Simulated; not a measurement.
# SnO (wurtzite type): Wannier functions and tight-binding models, part 3 of 4

Aim: build maximally localised Wannier functions for SnO (wurtzite type) from several sets of trial orbitals, and check spreads and centres, and how well the models interpolate the bands. The runs, in order: PBE, anion s p, 6×6×2; PBE, anion s p, 12×12×4; PBE, anion p, 6×6×2; r2SCAN, anion s p, 6×6×2; r2SCAN, anion p, 6×6×2; HSE06, anion s p, 6×6×2; HSE06, cation s and anion p, disentangled, 6×6×2 (level, trial orbitals, Wannier mesh).

unnamed code; plane waves, PAW; no spin-orbit coupling unless a run is so named. Earlier steps stand in the parts before.

### 7 HSE06, anion s p, 6×6×2

The input, input.yaml:

```yaml
crystal:
  lattice:
    - [3.2981563157, 0.0, 0.0]
    - [-1.6490781578, 2.856287155, 0.0]
    - [0.0, 0.0, 9.2163706585]
  atoms:
    - { symbol: Sn, position: [0.3333333333, 0.6666666667, -0.0066374709] }
    - { symbol: Sn, position: [0.6666666667, 0.3333333333, 0.4933625291] }
    - { symbol: O, position: [0.3333333333, 0.6666666667, 0.3816374709] }
    - { symbol: O, position: [0.6666666667, 0.3333333333, 0.8816374709] }
kpoints:
  mp_grid: { grid: [6, 6, 2] }
  band_path:
    path:
      - [0.0, 0.0, 0.0]
      - [0.5, 0.0, 0.0]
      - [0.3333333333, 0.3333333333, 0.0]
      - [0.0, 0.0, 0.5]
      - [0.5, 0.0, 0.5]
      - [0.3333333333, 0.3333333333, 0.5]
      - [0.291667, 0.354167, 0.0]
    npoints: 1
hamiltonian:
  xc: hse06
scf:
  occupations: { method: fixed }
  n_extra_bands: 6
output:
  forces: false
  stress: false
  eigenvalues: true
  wannier:
    kmesh: [6, 6, 2]
    projections: [{ species: O, l: s, shell: 2 }, { species: O, l: p, shell: 2 }]
    minimise: true
    write_hr: true
    conv_tol: 1.0e-08
    max_iter: 3000
```

Launch:

```bash
dft run input.yaml --threads 4 --pin off --max-ram 3686MiB --backend cpu --events-out ev --progress --plain --runs-dir out
```

The log of the run:

```text
Warning: RAYON_NUM_THREADS=4 ignored (pool sized by the plan → 4); use --threads N
scf.n_extra_bands = 6 over 20 filled bands (N_el = 40.0): the run solves 26 bands
Engine: dft, x86_64-unknown-linux-gnu
Pseudopotentials: kind: paw
Pseudopotential: Sn, paw, valence charge 14, recommended cutoff 420 eV (normal), Sn.paw
Pseudopotential: O, paw, valence charge 6, recommended cutoff 420 eV (normal), O.paw
Functional definition: HSE06
  parameter a = 0.25
  parameter omega = 0.11/bohr
  exchange = pbe_x - a*pbe_x_sr(omega) + a*exact_x_sr(omega)
  correlation = pbe_c
davidson cushion auto → on  (no smearing: the cushion is to keep the highest requested band from converging to the state above it; pin scf.eigensolver.cushion to override)
Crystal: 4 atoms, lattice volume = 86.823 Å³
Basis set: ecut = 420 eV, 1735 PW (Γ)
Bands: 26, of which v1, the nominal top of the filled ones, is band 20 counted from 1 (19 counted from 0)
Symmetry: 12 space group operations
Space group: P63mc (ITA 186), of the structure as read, at distance tolerance 4.4e-5 Å
k-points: 14 of 72
Non-local potential: Sn, projectors of the file, l = 0: 2, l = 1: 2, l = 2: 2, l = 3: 2
Non-local potential: O, projectors of the file, l = 0: 2, l = 1: 2, l = 2: 1
PAW form: soft (Blöchl's): semilocal exchange-correlation on the pseudo side does not see the compensation charge
PAW frozen core: Sn, regenerated for the run's functional, and the local potential with it (the file was generated under x = pbe(κ = 0.804, μ = 0.2195149727645171), c = pbe(β = 0.06672455060314922))
PAW frozen core: O, regenerated for the run's functional, and the local potential with it (the file was generated under x = pbe(κ = 0.804, μ = 0.2195149727645171), c = pbe(β = 0.06672455060314922))
PAW one-centre angular grid: Sn, 590 points (default); XC on 64 Gauss nodes
PAW one-centre angular grid: O, 110 points (default); XC on 96 Gauss nodes
Initial density: superposition of atomic densities (neutral atoms: chi_scale 0, normalization atom), corrected by the library's trained network
Initial wavefunctions: pseudopotential atomic-orbital guess
Functional: x = pbe(κ = 0.804, μ = 0.2195149727645171), c = pbe(β = 0.06672455060314922), warm-up for x = pbe(κ = 0.804, μ = 0.2195149727645171) + 0.25 (exact − pbe) at short range (hse, ω = 0.20786987370883472 Å⁻¹), c = pbe(β = 0.06672455060314922); HSE06 as pw.x's `hse` composes it (authors' and Libxc's form: `xc: wpbeh`)
SCF iter   1: F=—  HF=-13182.115712 eV  |F-HF|=—  |Δ(HF+E_count)|=         —  Δρ=3.37e-3  dr2=8.75e-3  ethr=1.77e-3  ⟨swp⟩=6.5  Hψ=1643  notcnv=0
preconditioner: auto → none  [insulator: Δε(μ)=1.438 eV  Ē_g=18.736 eV  n_scr=24 (ndim 8)  ℏωp=25.2 eV  f_vac=0.155]
SCF iter   2: F=—  HF=-13182.117792 eV  |F-HF|=—  |Δ(HF+E_count)|=   2.08e-3  Δρ=1.96e-3  dr2=1.62e-3  ethr=2.19e-5  ⟨swp⟩=4.8  Hψ=1274  notcnv=0
SCF iter   3: F=—  HF=-13182.118564 eV  |F-HF|=—  |Δ(HF+E_count)|=   7.72e-4  Δρ=1.15e-3  dr2=9.35e-4  ethr=4.06e-6  ⟨swp⟩=3.1  Hψ=1041  notcnv=0
SCF iter   4: F=—  HF=-13182.118747 eV  |F-HF|=—  |Δ(HF+E_count)|=   1.84e-4  Δρ=8.54e-4  dr2=6.14e-4  ethr=2.34e-6  ⟨swp⟩=3.0  Hψ=985  notcnv=0
iter 5 solved again at ethr=9.63e-8 eV; its pass at ethr=1.54e-6 eV (dr2=3.85e-5 eV) is discarded
SCF iter   5: F=-13182.118645 eV  HF=-13182.118670 eV  |F-HF|=2.42e-5  |Δ(HF+E_count)|=   7.79e-5  Δρ=2.01e-4  dr2=3.55e-5  ethr=9.63e-8  ⟨swp⟩=3.0  Hψ=1695  notcnv=0
SCF 1 stopped early in 5 iterations: F = -13182.118645 eV  dr2 = 3.55e-5
Initial density: handed on by an earlier stage of this run
Initial wavefunctions: those handed on with the density
Functional: x = pbe(κ = 0.804, μ = 0.2195149727645171) + 0.25 (exact − pbe) at short range (hse, ω = 0.20786987370883472 Å⁻¹), c = pbe(β = 0.06672455060314922); HSE06 as pw.x's `hse` composes it (authors' and Libxc's form: `xc: wpbeh`)
Exchange kernel: α = 0.2500, screened, ω = 0.2079 Å⁻¹, Wigner–Seitz truncation, v(0) = 1044.0145 eV·Å³, q-mesh 6×6×2, nearest image of the exchange supercell L = 18.43 Å, pair-density grid 20×20×48, without the augmentation charges, whose exchange is taken in its separable form by FFT convolution over the k-point mesh (sized by the pseudopotential files, 20×20×64 at the most), smooth part of the exact exchange by density-matrix convolution
Frozen-core exchange: fock
SCF iter   1: F=—  HF=-13189.444654 eV  |F-HF|=—  |Δ(HF+E_count)|=         —  Δρ=8.14e-3  dr2=7.17e-2  ethr=8.88e-7  ⟨swp⟩=8.0  Hψ=2060  notcnv=0
preconditioner: auto → none  [insulator: Δε(μ)=1.934 eV  Ē_g=21.146 eV  n_scr=24 (ndim 8)  ℏωp=25.2 eV  f_vac=0.159]
SCF iter   2: F=—  HF=-13189.431152 eV  |F-HF|=—  |Δ(HF+E_count)|=   1.35e-2  Δρ=7.56e-3  dr2=3.73e-2  ethr=8.88e-7  ⟨swp⟩=5.9  Hψ=1693  notcnv=0
SCF iter   3: F=—  HF=-13189.423956 eV  |F-HF|=—  |Δ(HF+E_count)|=   7.20e-3  Δρ=2.11e-3  dr2=6.28e-3  ethr=8.88e-7  ⟨swp⟩=4.9  Hψ=1556  notcnv=0
SCF iter   4: F=—  HF=-13189.438531 eV  |F-HF|=—  |Δ(HF+E_count)|=   1.46e-2  Δρ=1.61e-3  dr2=2.36e-3  ethr=8.88e-7  ⟨swp⟩=4.7  Hψ=1556  notcnv=0
SCF iter   5: F=—  HF=-13189.437891 eV  |F-HF|=—  |Δ(HF+E_count)|=   6.40e-4  Δρ=4.23e-4  dr2=1.59e-4  ethr=8.88e-7  ⟨swp⟩=3.1  Hψ=1033  notcnv=0
SCF iter   6: F=—  HF=-13189.438110 eV  |F-HF|=—  |Δ(HF+E_count)|=   2.19e-4  Δρ=2.60e-4  dr2=4.54e-5  ethr=3.11e-7  ⟨swp⟩=4.0  Hψ=1083  notcnv=0
SCF iter   7: F=-13189.438100 eV  HF=-13189.438100 eV  |F-HF|=4.40e-7  |Δ(HF+E_count)|=   9.52e-6  Δρ=3.35e-5  dr2=5.61e-6  ethr=1.01e-7  ⟨swp⟩=2.9  Hψ=849  notcnv=0
SCF 2 stopped early in 7 iterations: F = -13189.438100 eV  dr2 = 5.61e-6
hybrid outer 1: dexx = +1.669e-2 eV, tail = 8.60e-5 eV
Exchange kernel: α = 0.2500, screened, ω = 0.2079 Å⁻¹, Wigner–Seitz truncation, v(0) = 1044.0145 eV·Å³, q-mesh 6×6×2, nearest image of the exchange supercell L = 18.43 Å, pair-density grid 20×20×48, without the augmentation charges, whose exchange is taken in its separable form by FFT convolution over the k-point mesh (sized by the pseudopotential files, 20×20×64 at the most), smooth part of the exact exchange by density-matrix convolution
Frozen-core exchange: fock
SCF iter   1: F=—  HF=-13189.437744 eV  |F-HF|=—  |Δ(HF+E_count)|=         —  Δρ=1.17e-4  dr2=1.28e-5  ethr=1.08e-6  ⟨swp⟩=3.5  Hψ=881  notcnv=0
preconditioner: auto → none  [insulator: Δε(μ)=1.938 eV  Ē_g=21.124 eV  n_scr=24 (ndim 8)  ℏωp=25.2 eV  f_vac=0.162]
iter 2 solved again at ethr=4.14e-10 eV; its pass at ethr=2.70e-8 eV (dr2=1.65e-7 eV) is discarded
SCF iter   2: F=—  HF=-13189.437743 eV  |F-HF|=—  |Δ(HF+E_count)|=   1.32e-6  Δρ=1.92e-5  dr2=4.10e-7  ethr=4.14e-10  ⟨swp⟩=4.0  Hψ=2197  notcnv=0
SCF iter   3: F=-13189.437744 eV  HF=-13189.437744 eV  |F-HF|=4.08e-8  |Δ(HF+E_count)|=   1.25e-6  Δρ=1.04e-5  dr2=6.78e-8  ethr=4.11e-10  ⟨swp⟩=4.3  Hψ=1351  notcnv=0
SCF 3 converged in 3 iterations: F = -13189.437744 eV  dr2 = 6.78e-8
hybrid outer 2: dexx = +1.254e-6 eV, tail = 1.85e-7 eV, Δε = 3.62e-3 eV (about 2.58e-4 eV left of the loop's levels)
the search or the solves at the SCF's close seem to have found levels that the self-consistency loop had missed (the run counts 3). By its estimate they hold under 1e-12 electrons; where the run keeps them, the occupations were computed again with them
NSCF: frozen V_eff on 7 k-points
NSCF: frozen V_eff on 17 k-points
the Wannier pass solved 17 of the 72 points of its mesh, and has the states at the others by symmetry: states obtained by the crystal's operations at points that were solved too leave a residual of 9.00e-14 eV (read by the count's bands and the next), within 6.67e-6 eV
hybrid SCF converged: 2 outer / 10 inner (+5 warm-up), last move |dexx| = 1.25e-6 eV, tail = 1.85e-7 eV
Stability not checked: this state was not tested for a lower state beside it, because the functional holds exact exchange (a hybrid, or Hartree-Fock), whose exchange loop this test does not read (fock_operator; see scf.lower_state_search)
Free energy (F): -13189.437744 eV
Frozen-core exchange: fock
Harris-Foulkes:  -13189.437744 eV  (|F-HF|=4.08e-8)
Internal energy: -13189.437744 eV  (E = F + TS)
E sigma→0 (E₀):  -13189.437744 eV
Fermi energy:    5.748794 eV
--- Per-component energies (eV) ---
  E_band       = -376.552648
  E_kinetic    = 722.690441
  E_local      = -3379.048379  (includes V_loc(G=0)·N_el)
  E_nonlocal   = 27.714825
  E_hartree    = 1746.529719
  E_xc         = -718.809986
  E_vxc        = -302.572078  (∫ρ·V_xc dr)
  E_exx        = -110.926285  (= α·E_x^exact, valence–valence)
  E_paw        = -8679.578728  (= ΣΔE_a)
  E_vpaw       = -716.555247  (= ΣTr[D̂ρ^β])
  E_aug_tail   = 0.004741  (compensation charges beyond the density's cutoff)
  E_ewald      = -2798.478520
  E_core_change = 0.464426  (= ΣΔE_core)
  E_smearing   = -0.000000  (= −TS)
  E_closure    = -0.000000  (closes the sum)
  Σ components = -13189.437744   (vs F -13189.437744, Δ=-1.82e-12)
--- Band table (eV; the first three rows and the last of 14) ---
  k-point 0: bands = ["-17.2195", "-17.2195", "-17.2194", "-17.2194", "-17.1962", "-17.1916", "-17.0036", "-17.0036", "-17.0031", "-17.0031", "-14.9592", "-14.9229", "-2.2306", "-1.6878", "2.4740", "2.4740", "2.4888", "2.4888", "3.0240", "4.3482", "7.8247", "9.3129", "14.2361", "15.5794", "15.5794", "15.6751"]
  k-point 1: bands = ["-17.2194", "-17.2194", "-17.2194", "-17.2194", "-17.1939", "-17.1939", "-17.0033", "-17.0033", "-17.0033", "-17.0033", "-14.9410", "-14.9410", "-1.9786", "-1.9786", "2.4818", "2.4818", "2.4818", "2.4818", "3.6463", "3.6463", "8.5751", "8.5751", "15.4976", "15.4976", "15.6261", "15.6261"]
  k-point 2: bands = ["-17.3783", "-17.3755", "-17.1719", "-17.1718", "-17.1155", "-17.1139", "-17.0409", "-17.0393", "-17.0099", "-17.0092", "-14.6410", "-14.6091", "-2.0065", "-1.6086", "1.4554", "1.6706", "2.2479", "2.2687", "3.4991", "4.7277", "8.8807", "10.3492", "12.8358", "12.9817", "14.4756", "15.2259"]
  k-point 13: bands = ["-17.6615", "-17.6615", "-17.1171", "-17.1171", "-17.0716", "-17.0716", "-17.0605", "-17.0605", "-16.9662", "-16.9662", "-13.4760", "-13.4760", "-1.7960", "-1.7960", "-0.0663", "-0.0663", "1.6617", "1.6617", "5.7196", "5.7196", "8.7604", "8.7604", "10.4983", "10.4983", "13.6420", "13.6420"]
Wannier search: line search 1 of at most 3000: gauge-dependent spread (as the search counts it) 2.1608665 Å², largest recent change 1.3e-1 Å² and fall left 1.2e-2 Å² against conv_tol 1.0e-8 Å², 0 stops escaped
```

Wall time 42 s (4 threads of AMD EPYC 9R45 (Zen 5), shared host); peak memory 1.6 GiB.

wannier.win names the bands that the functions span: 11-12, 15-18, combinations of 13-20 (counted from 1; 20 are filled). Combinations are drawn from entangled bands, so such a model needn't follow any one band.

The head of wannier.spreads.toml:

```toml
omega_i_ang2 = 9.22560230978715
omega_d_ang2 = 0.03811404784575873
omega_od_ang2 = 0.798556893912777
omega_total_ang2 = 10.062273251545685
least_projectability = 0.7706007583922516
b_vectors_match_mmn = true
n_iter = 28
converged = true
rejected_fitted_steps = 2
```

The functions (centres in Å, on-site energies from the top of the filled bands):

| n | x | y | z | spread (Å²) | on-site (eV) | nearest atoms | distance (Å) |
| --- | --- | --- | --- | --- | --- | --- | --- |
| 1 | 0.000 | 1.904 | 3.355 | 1.442 | -8.351 | O3 | 0.16 |
| 2 | 1.649 | 0.952 | 7.963 | 1.442 | -8.351 | O4 | 0.16 |
| 3 | 0.395 | 1.676 | 3.805 | 1.196 | -8.882 | O3 | 0.54 |
| 4 | -0.395 | 1.676 | 3.805 | 1.196 | -8.882 | O3 | 0.54 |
| 5 | 0.000 | 2.361 | 3.805 | 1.196 | -8.882 | O3 | 0.54 |
| 6 | 2.044 | 1.180 | 8.414 | 1.196 | -8.882 | O4 | 0.54 |
| 7 | 1.254 | 1.180 | 8.414 | 1.196 | -8.882 | O4 | 0.54 |
| 8 | 1.649 | 0.496 | 8.414 | 1.196 | -8.882 | O4 | 0.54 |

(Part 3 of 4 ends here.)
